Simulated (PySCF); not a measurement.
# MnH₆O₆ (-2): ligand-field states

Aim: compute the ligand-field states of MnH₆O₆ (-2).

Programs: PySCF 2.14.0, with routines of our own; each step states its level. All values are computed. Atoms count from 0.

### 1 The system as given

13 atoms, charge -2, states of the metal's open shell are computed; geometry from: model geometry, bond lengths from ionic radii.

### 2 Ligand-field states: state-averaged CASSCF in water

The job: settings as JSON, then the geometry in Å.

```
{"job": {"kind": "lf", "basis": {"metal": "x2c-TZVPall", "ligand": "x2c-SVPall"}, "nevpt": true, "solvent": "water"}, "charge": -2, "metal": "Mn", "open_shell": "d3"}
Mn     0.000000     0.000000     0.000000
O      0.000000     0.000000     1.860000
H      0.800000     0.000000     2.400000
O      0.000000     0.000000    -1.860000
H     -0.800000     0.000000    -2.400000
O      1.860000     0.000000     0.000000
H      2.400000     0.800000     0.000000
O     -1.860000     0.000000     0.000000
H     -2.400000    -0.800000     0.000000
O      0.000000     1.860000     0.000000
H      0.000000     2.400000     0.800000
O     -0.000000    -1.860000     0.000000
H     -0.000000    -2.400000    -0.800000
```

Level: state-averaged CASSCF of the metal d shell, SC-NEVPT2 on the averaged canonical orbitals, state-interaction spin-orbit coupling.

Run with:

```
> OMP_NUM_THREADS=1 python lf_run.py task.json out
```

This one command runs all jobs of the session in turn.

What it wrote:

```text
basis functions 162, electrons 81, active (3e, 5o)
stage 1: DIIS on the effective Fock matrix, level shift 0.30
cycle   1  E = -1604.1157472714  dE = -1.604e+03  max|g| = 2.883e+00
cycle   2  E = -1608.5769464076  dE = -4.461e+00  max|g| = 8.898e-01
cycle   3  E = -1609.7929212358  dE = -1.216e+00  max|g| = 3.107e-01
cycle   4  E = -1609.8926998084  dE = -9.978e-02  max|g| = 4.348e-02
cycle   5  E = -1609.8981968133  dE = -5.497e-03  max|g| = 3.764e-02
cycle   6  E = -1609.8975114300  dE =  6.854e-04  max|g| = 4.123e-02
cycle   7  E = -1609.8721101420  dE =  2.540e-02  max|g| = 1.555e-01
cycle   8  E = -1609.3915995367  dE =  4.805e-01  max|g| = 8.908e-01
cycle   9  E = -1607.3428653197  dE =  2.049e+00  max|g| = 1.961e+00
cycle  10  E = -1605.6555091242  dE =  1.687e+00  max|g| = 1.615e+00
cycle  11  E = -1605.1491579640  dE =  5.064e-01  max|g| = 1.847e+00
cycle  12  E = -1605.1564785714  dE = -7.321e-03  max|g| = 1.835e+00
cycle  13  E = -1605.2115065342  dE = -5.503e-02  max|g| = 1.767e+00
cycle  14  E = -1605.2709677704  dE = -5.946e-02  max|g| = 1.759e+00
cycle  15  E = -1605.3382502818  dE = -6.728e-02  max|g| = 1.684e+00
stage 2: quasi-Newton rotations from the point of smallest gradient
cycle  18  E = -1609.8995596603  dE = -1.363e-03  max|g| = 1.352e-02
cycle  19  E = -1609.9001503489  dE = -5.907e-04  max|g| = 1.964e-03
cycle  20  E = -1609.9001725793  dE = -2.223e-05  max|g| = 7.881e-04
cycle  21  E = -1609.9001757201  dE = -3.141e-06  max|g| = 2.643e-04
cycle  22  E = -1609.9001761571  dE = -4.370e-07  max|g| = 8.863e-05
cycle  23  E = -1609.9001762154  dE = -5.825e-08  max|g| = 3.002e-05
cycle  24  E = -1609.9001762189  dE = -3.577e-09  max|g| = 8.141e-06
converged average energy = -1609.9001762189

 mult deg   label        CASSCF/cm-1   NEVPT2/cm-1
   4   1   4Ag                 0.0           0.0
   2   2   2Eg             20435.6       18867.5
   2   2   2Eg             21468.9       19717.0
   2   1   2Ag             21863.5       20093.4
   2   1   2Ag             30184.5       28139.8
   4   2   4Eg             22909.8       29324.1
   2   2   2Eg             31228.2       29451.6
   4   1   4Ag             23191.8       29588.6
   4   1   4Ag             32158.2       37330.5
   4   2   4Eg             33316.1       38339.4
   2   1   2Ag             39460.6       44463.7
   2   2   2Eg             41043.1       45669.0
   2   1   2Ag             41529.8       46175.7
   2   1   2Ag             42762.2       47253.8
   2   2   2Eg             43145.9       47621.2
   2   2   2Eg             45773.2       49397.3
   2   1   2Ag             48468.5       52021.2
   2   2   2Eg             49112.5       52525.1
   2   2   2Eg             57398.7       58175.5
   2   1   2Ag             57630.0       58380.9
   2   1   2Ag             59897.8       59985.1
   4   2   4Eg             51370.7       60409.9
   4   1   4Ag             53507.2       62393.2
   2   1   2Ag             66227.5       73124.8
   2   2   2Eg             72564.1       73775.5
   2   2   2Eg             67069.1       73783.0
   2   2   2Eg             64643.6       74182.4
   2   1   2Ag             65417.0       74923.6
   2   2   2Eg             74656.2       80019.4
   2   1   2Ag             74956.0       80223.4
   2   2   2Eg             93784.3       93519.7
   2   1   2Ag             95255.3       94654.0
   2   2   2Eg             97802.3      103736.7

spin-orbit levels / cm-1
      0.00  x2  4Ag 1.00
      1.31  x2  4Ag 1.00
  18840.60  x2  2Eg 1.00
  18861.55  x2  2Eg 0.99
  19659.72  x2  2Eg 0.99
  19755.14  x2  2Eg 0.98
  20091.59  x2  2Ag 0.98
  28122.62  x2  2Ag 0.97
  29192.12  x2  2Eg 0.44 4Eg 0.41 4Ag 0.14
  29197.64  x2  4Eg 0.77 2Eg 0.12 4Ag 0.10
  29268.14  x2  4Eg 0.92 2Eg 0.05
  29436.64  x2  4Eg 1.00
  29487.77  x2  4Eg 0.59 2Eg 0.30 4Ag 0.11
  29552.26  x2  2Eg 0.54 4Eg 0.26 4Ag 0.20
  29671.89  x2  4Ag 0.70 2Eg 0.28
  29685.12  x2  4Ag 0.75 2Eg 0.25
  37345.39  x2  4Ag 0.99
  37359.31  x2  4Ag 0.99
  38326.45  x2  4Eg 1.00
  38353.16  x2  4Eg 1.00
  38372.54  x2  4Eg 0.99
  38392.43  x2  4Eg 1.00
  44489.27  x2  2Ag 1.00
  45645.33  x2  2Eg 0.99
  45702.84  x2  2Eg 1.00
  46182.78  x2  2Ag 0.99
  47202.62  x2  2Ag 0.84 2Eg 0.16
  47572.18  x2  2Eg 0.84 2Ag 0.16
  47751.89  x2  2Eg 1.00
  49406.89  x2  2Eg 1.00
```

Run time: 19 s. Hardware: 1 thread of Arm Neoverse V1, shared host; peak memory 0.42 GiB.

Warnings kept with the result: strongly covalent, metal-shell active space is small for this complex.

In short:

```tsv
quantity	value
spin-orbit constant ζ	344 cm⁻¹
```

Powder susceptibility:

```tsv
T (K)	χT (cm³ K/mol)	μ(eff)
2	1.786	3.78
5	1.827	3.82
10	1.834	3.83
20	1.836	3.83
30	1.837	3.83
50	1.838	3.83
75	1.839	3.83
100	1.840	3.84
150	1.842	3.84
200	1.844	3.84
250	1.846	3.84
300	1.848	3.84
```

### 3 Ligand-field states: state-averaged CASSCF (axial bond length × 0.9) in water

The job: settings as JSON, then the geometry in Å.

```
{"job": {"kind": "lf", "basis": {"metal": "x2c-TZVPall", "ligand": "x2c-SVPall"}, "nevpt": true, "solvent": "water", "reuse": true}, "charge": -2, "metal": "Mn", "open_shell": "d3"}
Mn     0.000000     0.000000     0.000000
O      0.000000     0.000000     1.674000
H      0.800000     0.000000     2.214000
O      0.000000     0.000000    -1.674000
H     -0.800000     0.000000    -2.214000
O      1.860000     0.000000     0.000000
H      2.400000     0.800000     0.000000
O     -1.860000     0.000000     0.000000
H     -2.400000    -0.800000     0.000000
O      0.000000     1.860000     0.000000
H      0.000000     2.400000     0.800000
O     -0.000000    -1.860000     0.000000
H     -0.000000    -2.400000    -0.800000
```

Method: state-averaged CASSCF of the metal d shell, SC-NEVPT2 on the averaged canonical orbitals, state-interaction spin-orbit coupling.

What it wrote:

```text
basis functions 162, electrons 81, active (3e, 5o)
start from the orbitals of the previous structure
stage 1: DIIS on the effective Fock matrix, level shift 0.30
cycle   1  E = -1605.3098099849  dE = -1.605e+03  max|g| = 4.017e+00
cycle   2  E = -1608.7607123768  dE = -3.451e+00  max|g| = 9.669e-01
cycle   3  E = -1608.7586786062  dE =  2.034e-03  max|g| = 9.027e-01
cycle   4  E = -1609.6937995325  dE = -9.351e-01  max|g| = 2.196e-01
cycle   5  E = -1609.8130451045  dE = -1.192e-01  max|g| = 1.109e-01
cycle   6  E = -1609.8210788172  dE = -8.034e-03  max|g| = 1.387e-01
cycle   7  E = -1609.6707119217  dE =  1.504e-01  max|g| = 4.708e-01
cycle   8  E = -1608.9338055349  dE =  7.369e-01  max|g| = 1.226e+00
cycle   9  E = -1607.5797183182  dE =  1.354e+00  max|g| = 1.578e+00
cycle  10  E = -1606.3453004208  dE =  1.234e+00  max|g| = 1.527e+00
cycle  11  E = -1605.4143202756  dE =  9.310e-01  max|g| = 1.774e+00
cycle  12  E = -1605.2562112997  dE =  1.581e-01  max|g| = 1.874e+00
cycle  13  E = -1605.4193832524  dE = -1.632e-01  max|g| = 1.678e+00
cycle  14  E = -1605.6442339124  dE = -2.249e-01  max|g| = 1.798e+00
cycle  15  E = -1605.8443999148  dE = -2.002e-01  max|g| = 1.735e+00
stage 2: quasi-Newton rotations from the point of smallest gradient
cycle  17  E = -1609.8332926305  dE = -2.025e-02  max|g| = 7.874e-02
cycle  18  E = -1609.8411310609  dE = -7.838e-03  max|g| = 2.249e-02
cycle  19  E = -1609.8425086399  dE = -1.378e-03  max|g| = 5.956e-03
cycle  20  E = -1609.8426062415  dE = -9.760e-05  max|g| = 1.961e-03
cycle  21  E = -1609.8426188301  dE = -1.259e-05  max|g| = 8.941e-04
cycle  22  E = -1609.8426207868  dE = -1.957e-06  max|g| = 2.769e-04
cycle  23  E = -1609.8426209138  dE = -1.270e-07  max|g| = 4.825e-05
cycle  24  E = -1609.8426209270  dE = -1.320e-08  max|g| = 1.948e-05
cycle  25  E = -1609.8426209279  dE = -8.515e-10  max|g| = 5.517e-06
converged average energy = -1609.8426209279

 mult deg   label        CASSCF/cm-1   NEVPT2/cm-1
   4   1   4Ag                 0.0           0.0
   2   1   2Ag             20033.0       17833.1
   2   1   2Ag             20441.5       17835.2
   2   1   2Ag             20577.5       17981.4
   2   1   2Ag             19867.1       18077.7
   2   1   2Ag             21237.4       19222.3
   4   1   4Ag             23849.1       27284.7
   4   1   4Ag             22264.1       28140.3
   2   1   2Ag             30294.0       28322.1
   2   1   2Ag             31307.2       29578.5
   2   1   2Ag             31725.8       30545.4
   4   1   4Ag             26299.8       31473.3
   4   1   4Ag             34429.7       37785.7
   2   1   2Ag             39611.9       41745.2
   4   1   4Ag             37397.5       42317.6
   2   1   2Ag             40261.3       43329.4
   2   1   2Ag             40908.1       44762.0
   2   1   2Ag             41822.5       45717.8
   2   1   2Ag             42670.4       46355.6
   2   1   2Ag             47542.1       48617.3
   4   1   4Ag             43380.8       49205.7
   2   1   2Ag             47002.8       49528.6
   2   1   2Ag             49060.1       51515.7
   2   1   2Ag             49234.7       51801.9
   2   1   2Ag             49415.2       51829.9
   2   1   2Ag             51945.1       56006.0
   2   1   2Ag             58148.2       58061.8
   2   1   2Ag             60159.2       62056.7
   2   1   2Ag             58839.7       62412.9
   2   1   2Ag             63515.8       62512.6
   4   1   4Ag             56730.8       63918.4
   4   1   4Ag             57804.9       65024.4
   2   1   2Ag             67291.8       69030.0
   4   1   4Ag             60439.9       69414.4
   2   1   2Ag             65917.8       69524.7
   2   1   2Ag             72980.0       71128.3
   2   1   2Ag             67925.0       72178.9
   2   1   2Ag             69064.4       76924.7
   2   1   2Ag             71381.8       78852.7
   2   1   2Ag             76087.2       80633.4
   2   1   2Ag             78820.6       82411.1
   2   1   2Ag             74417.3       82766.8
   2   1   2Ag             80404.8       83068.8
   2   1   2Ag             79509.5       83650.2
   2   1   2Ag             82240.6       87479.3
   2   1   2Ag             93298.3       92993.5
   2   1   2Ag            102188.2      105867.2
   2   1   2Ag            106746.3      106281.4
   2   1   2Ag            109925.0      113562.6
   2   1   2Ag            111080.9      114395.5

spin-orbit levels / cm-1
      0.00  x2  4Ag 1.00
      1.28  x2  4Ag 1.00
  17740.15  x2  2Ag 0.57 2Ag 0.36 2Ag 0.07
  17810.67  x2  2Ag 0.48 2Ag 0.27 2Ag 0.23
  18028.13  x2  2Ag 0.51 2Ag 0.34 2Ag 0.08
  18110.45  x2  2Ag 0.47 2Ag 0.32 2Ag 0.14
  19220.16  x2  2Ag 0.99
  27253.99  x2  4Ag 0.95 4Ag 0.04
  27289.04  x2  4Ag 0.99
  28076.41  x2  4Ag 0.78 2Ag 0.20
  28180.72  x2  4Ag 0.94 4Ag 0.04
  28399.69  x2  2Ag 0.78 4Ag 0.21
  29585.24  x2  2Ag 0.98
  30584.12  x2  2Ag 0.98
  31490.61  x2  4Ag 1.00
  31511.41  x2  4Ag 0.99
  37788.41  x2  4Ag 1.00
  37800.54  x2  4Ag 1.00
  41739.19  x2  2Ag 0.98
  42321.64  x2  4Ag 0.97
  42342.89  x2  4Ag 0.99
  43365.92  x2  2Ag 0.97
  44768.40  x2  2Ag 0.99
  45733.28  x2  2Ag 0.98
  46378.11  x2  2Ag 0.98
  48619.73  x2  2Ag 0.99
  49187.28  x2  4Ag 0.94 2Ag 0.05
  49221.60  x2  4Ag 1.00
  49567.48  x2  2Ag 0.94 4Ag 0.05
  51520.80  x2  2Ag 0.96
```

Run time: 16 s. Hardware: 1 thread of Arm Neoverse V1, shared host; peak memory 0.41 GiB.

Warnings kept with the result: strongly covalent, metal-shell active space is small for this complex.

Key values:

```tsv
quantity	value
spin-orbit constant ζ	342 cm⁻¹
```

Powder susceptibility:

```tsv
T (K)	χT (cm³ K/mol)	μ(eff)
2	1.790	3.78
20	1.839	3.83
100	1.842	3.84
300	1.849	3.85
```

### 4 Ligand-field states: state-averaged CASSCF (axial bond length × 0.95) in water

Settings changed since step 3:

```diff
@@ -2,6 +2,6 @@
 Mn     0.000000     0.000000     0.000000
-O      0.000000     0.000000     1.674000
-H      0.800000     0.000000     2.214000
-O      0.000000     0.000000    -1.674000
-H     -0.800000     0.000000    -2.214000
+O      0.000000     0.000000     1.767000
+H      0.800000     0.000000     2.307000
+O      0.000000     0.000000    -1.767000
+H     -0.800000     0.000000    -2.307000
 O      1.860000     0.000000     0.000000
```

Method: state-averaged CASSCF of the metal d shell, SC-NEVPT2 on the averaged canonical orbitals, state-interaction spin-orbit coupling.

What it wrote:

```text
basis functions 162, electrons 81, active (3e, 5o)
start from the orbitals of the previous structure
stage 1: DIIS on the effective Fock matrix, level shift 0.30
cycle   1  E = -1608.0384995011  dE = -1.608e+03  max|g| = 3.263e+00
cycle   2  E = -1609.8110687581  dE = -1.773e+00  max|g| = 3.222e-01
cycle   3  E = -1609.8166961366  dE = -5.627e-03  max|g| = 1.867e-01
cycle   4  E = -1609.5475258885  dE =  2.692e-01  max|g| = 6.531e-01
cycle   5  E = -1608.4301347942  dE =  1.117e+00  max|g| = 1.383e+00
cycle   6  E = -1605.8248873929  dE =  2.605e+00  max|g| = 1.551e+00
cycle   7  E = -1604.5411433102  dE =  1.284e+00  max|g| = 1.794e+00
cycle   8  E = -1604.6531130411  dE = -1.120e-01  max|g| = 1.995e+00
cycle   9  E = -1604.8369320204  dE = -1.838e-01  max|g| = 2.070e+00
cycle  10  E = -1604.9899318126  dE = -1.530e-01  max|g| = 2.037e+00
cycle  11  E = -1605.1608676804  dE = -1.709e-01  max|g| = 2.063e+00
cycle  12  E = -1605.2337468444  dE = -7.288e-02  max|g| = 2.052e+00
cycle  13  E = -1605.2054458377  dE =  2.830e-02  max|g| = 2.012e+00
cycle  14  E = -1605.1440430069  dE =  6.140e-02  max|g| = 2.145e+00
cycle  15  E = -1607.3635464398  dE = -2.220e+00  max|g| = 1.474e+00
stage 2: quasi-Newton rotations from the point of smallest gradient
cycle  18  E = -1609.8675870131  dE = -5.089e-02  max|g| = 7.675e-02
cycle  19  E = -1609.8791556089  dE = -1.157e-02  max|g| = 3.979e-02
cycle  20  E = -1609.8819403682  dE = -2.785e-03  max|g| = 1.021e-02
cycle  21  E = -1609.8820638515  dE = -1.235e-04  max|g| = 1.629e-03
cycle  22  E = -1609.8820733314  dE = -9.480e-06  max|g| = 1.052e-03
cycle  23  E = -1609.8820757021  dE = -2.371e-06  max|g| = 1.244e-04
cycle  24  E = -1609.8820757826  dE = -8.047e-08  max|g| = 6.429e-05
cycle  25  E = -1609.8820757933  dE = -1.066e-08  max|g| = 1.548e-05
cycle  26  E = -1609.8820757942  dE = -8.974e-10  max|g| = 4.330e-06
converged average energy = -1609.8820757942

 mult deg   label        CASSCF/cm-1   NEVPT2/cm-1
   4   1   4Ag                 0.0           0.0
   2   1   2Ag             20236.9       18633.5
   2   1   2Ag             20361.0       18717.5
   2   1   2Ag             21192.9       19232.1
   2   1   2Ag             21304.7       19288.5
   2   1   2Ag             21655.0       19727.4
   2   1   2Ag             30294.1       28189.3
   4   1   4Ag             22646.9       28797.3
   2   1   2Ag             31259.8       29405.9
   2   1   2Ag             31413.2       29528.1
   4   1   4Ag             24379.7       29741.0
   4   1   4Ag             25467.3       31604.9
   4   1   4Ag             32888.8       36947.4
   4   1   4Ag             34323.0       39065.9
   4   1   4Ag             37908.9       43293.0
   2   1   2Ag             40423.7       44818.0
   2   1   2Ag             41484.9       45120.4
   2   1   2Ag             41175.4       45421.8
   2   1   2Ag             42303.5       46736.9
   2   1   2Ag             43108.1       47189.6
   2   1   2Ag             45284.0       49090.1
   2   1   2Ag             46739.9       49846.2
   2   1   2Ag             47462.1       50840.1
   2   1   2Ag             46516.2       50863.0
   2   1   2Ag             48914.8       51340.2
   2   1   2Ag             49908.4       53043.9
   2   1   2Ag             53322.4       56953.7
   2   1   2Ag             57376.0       57420.1
   2   1   2Ag             58276.7       59246.8
   2   1   2Ag             61692.0       61457.1
   4   1   4Ag             53896.4       62234.4
   2   1   2Ag             62049.4       62455.2
   4   1   4Ag             54561.5       63274.4
   4   1   4Ag             56512.7       65342.4
   2   1   2Ag             72696.4       71788.2
   2   1   2Ag             66348.0       73589.8
   2   1   2Ag             67135.1       74857.6
   2   1   2Ag             67622.4       74948.7
   2   1   2Ag             68177.0       76455.5
   2   1   2Ag             76160.3       78004.2
   2   1   2Ag             69791.1       78433.8
   2   1   2Ag             72257.9       78910.8
   2   1   2Ag             76807.8       81480.2
   2   1   2Ag             77153.7       82012.8
   2   1   2Ag             78419.4       83778.1
   2   1   2Ag             92966.1       92058.3
   2   1   2Ag             99221.4       99725.4
   2   1   2Ag            101371.0      101511.7
   2   1   2Ag             99906.4      104207.1
   2   1   2Ag            103608.1      110431.0

spin-orbit levels / cm-1
      0.00  x2  4Ag 1.00
      1.27  x2  4Ag 1.00
  18615.62  x2  2Ag 0.98
  18700.97  x2  2Ag 0.97
  19179.81  x2  2Ag 0.67 2Ag 0.32
  19328.21  x2  2Ag 0.67 2Ag 0.31
  19726.71  x2  2Ag 0.98
  28166.15  x2  2Ag 0.95 4Ag 0.04
  28759.06  x2  4Ag 0.92 2Ag 0.05
  28805.85  x2  4Ag 0.94 2Ag 0.04
  29398.77  x2  2Ag 0.69 2Ag 0.19 4Ag 0.06
  29558.22  x2  2Ag 0.69 2Ag 0.20 4Ag 0.08
  29763.96  x2  4Ag 0.97
  29816.36  x2  4Ag 0.87 2Ag 0.08 2Ag 0.05
  31613.78  x2  4Ag 1.00
  31633.32  x2  4Ag 0.99
  36960.00  x2  4Ag 0.99
  36969.87  x2  4Ag 1.00
  39083.06  x2  4Ag 1.00
  39096.21  x2  4Ag 0.99
  43292.19  x2  4Ag 0.99
  43311.71  x2  4Ag 1.00
  44834.80  x2  2Ag 0.93 2Ag 0.06
  45132.27  x2  2Ag 0.91 2Ag 0.05
  45436.86  x2  2Ag 0.97
  46744.23  x2  2Ag 0.97
  47208.93  x2  2Ag 0.97
  49097.53  x2  2Ag 0.99
  49861.15  x2  2Ag 0.99
  50802.00  x2  2Ag 0.56 2Ag 0.42
```

Wall time 15 s (1 thread of Arm Neoverse V1, shared host); peak memory 0.41 GiB.

Warnings kept with the result: strongly covalent, metal-shell active space is small for this complex.

Key values:

```tsv
quantity	value
spin-orbit constant ζ	344 cm⁻¹
```

Powder susceptibility:

```tsv
T (K)	χT (cm³ K/mol)	μ(eff)
2	1.790	3.78
20	1.838	3.83
100	1.841	3.84
300	1.849	3.85
```

[end of part 1 of 2]
